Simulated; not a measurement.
# SrMnO3, perovskite type: two electronic states of one cell

Aim: solve SrMnO3, perovskite type (a known structure type filled with other elements, at an estimated volume) from each of its saved states, at one geometry and mesh, and see which is lowest and how they differ.

Computed, not measured: unnamed code, DFT, LDA, with U_eff = 5.57 eV on Mn d, plane waves, PAW.

### 1 The structure

The structure is cubic, space group Pm-3m (No. 221). The conventional cell has a = 3.773 Å, b = 3.773 Å, c = 3.773 Å, α = 90.00°, β = 90.00°, γ = 90.00°. Mn (site symmetry m-3m) is surrounded by 6 O at 1.89 Å. O (site symmetry 4/mmm) is surrounded by 2 Mn at 1.89 Å and 4 Sr at 2.67 Å. Sr (site symmetry m-3m) has 12 O at 2.67 Å as nearest neighbours.

The coordinates stand in the input below.

The states: A, Mn1 up, Mn2 up (collinear spin); B, Mn1 down, Mn2 up (collinear spin). Each run reads its own saved solution as saved_state.

### 2 Run from state A

File input.yaml:

```yaml
crystal:
  lattice:
    - [0.0, 3.77302499, 3.77302499]
    - [3.77302499, 0.0, 3.77302499]
    - [3.77302499, 3.77302499, 0.0]
  atoms:
    - { symbol: Mn, position: [0.0, 0.0, 0.0], spin: 3.0 }
    - { symbol: Mn, position: [0.5, 0.5, 0.5], spin: 3.0 }
    - { symbol: O, position: [0.75, 0.25, 0.25] }
    - { symbol: O, position: [0.25, 0.75, 0.75] }
    - { symbol: O, position: [0.25, 0.75, 0.25] }
    - { symbol: O, position: [0.75, 0.25, 0.75] }
    - { symbol: O, position: [0.25, 0.25, 0.75] }
    - { symbol: O, position: [0.75, 0.75, 0.25] }
    - { symbol: Sr, position: [0.25, 0.25, 0.25] }
    - { symbol: Sr, position: [0.75, 0.75, 0.75] }
kpoints:
  mp_grid: { grid: [6, 6, 6], shift: [0, 0, 0] }
magnetization:
  spin_polarized: true
scf:
  occupations: { method: fermi_dirac, width: 0.0439 }
  lower_state_search: "off"
  max_iter: 200
hamiltonian:
  pseudopotentials: { kind: paw }
  xc: lda
  hubbard:
    projectors: all-electron-ortho-atomic
    sites: [{ species: Mn, l: d, u_eff: 5.57 }]
basis:
  ecutwfc: 420
  fft_grid_basis: typed
output:
  forces: true
  stress: true
  eigenvalues: true
  bader: true
  populations: true
  elf: true
  write_potential: true
  volumetric_format: npy
  dos:
    e_range: [-12, 8]
    de: 0.05
    projected: { site_lists: { Mn: [Mn], O: [O], Sr: [Sr] } }
checkpoint:
  read: saved_state
```

Started as:

```console
dft run input.yaml --threads 2 --pin off --max-ram 5120MiB --backend cpu --events-out ev --progress --plain --runs-dir out
```

### 4 State B: the run

Changes to input.yaml since step 2:

```diff
@@ -16,4 +16,16 @@
     - { symbol: Sr, position: [0.75, 0.75, 0.75] }
+  symmetry: { detect: false, time_reversal: true }
 kpoints:
   mp_grid: { grid: [6, 6, 6], shift: [0, 0, 0] }
+  band_path:
+    path:
+      - [0.0, 0.0, 0.0]
+      - [0.5, 0.0, 0.5]
+      - [0.5, 0.5, 1.0]
+      - [0.0, 0.0, 0.0]
+      - [1.0, 1.0, 1.0]
+      - [0.5, 0.0, 0.5]
+      - [1.0, 1.0, 1.0]
+      - [0.5, 0.5, 1.0]
+    npoints: 10
 magnetization:
```

(Steps that only read results are left out.)

Q: Predict the outcome of this session. Wanted: for each run, free energy; largest site moment; size of the net moment; gap; pressure; largest force.

The runs gave:

```
state  free energy (meV/atom)  largest site moment (μB)  size of the net moment (μB/cell)  gap (eV)  pressure (GPa)  largest force (eV/Å)  SCF cycles
    A                     7.7                      2.83                              6.24     metal             1.2                  0.00          15
    B                     0.0                      2.65                              0.00      0.43            -2.9                  0.00           9
```

**Reading.** State B wins by 7.7 meV per atom over A. They differ in kind: A is a metal, B is gapped. At the same volume their pressures differ by 4.0 GPa. Every run converged, so convergence alone does not show that a state is the lowest.

Of two timed runs behind this (inputs of 10 atoms), the shorter took 43 s of wall time and the longer 3.3 min, on 2 threads of Arm Neoverse V1. The hosts were shared with other jobs. The program was a development build.
